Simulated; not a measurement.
What does this script print? It uses the Python package of the program (0.2.0).

The script, `run_bde.py`:
```python
'''Cost of removing each kind of hydrogen from C2H7BN2, fragments frozen.'''

import dft as az
from ase import Atoms


def energy(molecule, charge=0, unpaired=0):
    calc = (
        molecule.calculation()
        .basis(gaussian='def2-SVPD')
        .functional('B3LYP', dispersion='d4')
    )
    if charge:
        calc = calc.charge(charge)
    if unpaired:
        calc = calc.spin('collinear', total=unpaired)
    report = calc.run(threads=1).report
    if report['published_state_doubts']:
        print('  doubts:', report['published_state_doubts'])
    return report['free_energy_ev']

def without(molecule, index):
    rest = az.Crystal.molecule()
    for i, site in enumerate(molecule.cartesian_sites):
        if i != index:
            rest = rest.atom(site.symbol, site.position_ang)
    return rest

atoms = Atoms(['B', 'N', 'C', 'C', 'N', 'H', 'H', 'H', 'H', 'H', 'H', 'H'], positions=[
    (-0.9297, 1.0587, -0.1276),
    (0.5501, 1.2449, -0.3505),
    (1.0423, -0.1269, -0.252),
    (-0.0471, -1.0063, 0.3886),
    (-1.3409, -0.3443, 0.242),
    (-1.706, 1.9427, -0.2342),
    (0.9057, 1.7898, 0.4685),
    (1.9831, -0.1714, 0.3414),
    (1.2635, -0.5003, -1.276),
    (0.1686, -1.1305, 1.4726),
    (-0.0612, -2.0171, -0.0776),
    (-1.8283, -0.7393, -0.5952),
])
geometry = az.Crystal.molecule_from_ase(atoms)

whole = energy(geometry, 0)
hydrogen = energy(az.Crystal.molecule().atom('H', (0, 0, 0)), 0, 1)
print(f'E(molecule) = {whole:.5f} eV, E(H) = {hydrogen:.5f} eV')
for index in [5, 11, 10]:
    radical = energy(without(geometry, index), 0, 1)
    print(f'H{index}: homolysis {(radical + hydrogen - whole):.3f} eV')
    anion = energy(without(geometry, index), -1)
    print(f'H{index}: loss of a proton {(anion - whole):.3f} eV')
```

```console
$ python run_bde.py
E(molecule) = -5841.74896 eV, E(H) = -13.63995 eV
H5: homolysis 4.834 eV
H5: loss of a proton 18.356 eV
H11: homolysis 4.601 eV
H11: loss of a proton 16.332 eV
H10: homolysis 4.781 eV
H10: loss of a proton 18.103 eV
```

Reading the output:
- Total energies depend on the basis set; only differences at equal settings carry meaning.
- The geometry is a force-field or estimated start, not a minimum of this method, and the basis set is short of its limit. All parts are taken at fixed geometry, without zero-point energy.
- b3lyp holds the VWN-RPA fit, as in Gaussian; the form of ORCA and Turbomole is b3lyp5.
- The whole script took 59 s on 1 thread of Arm Neoverse V1, with other jobs on the host, peak memory 0.44 GiB.
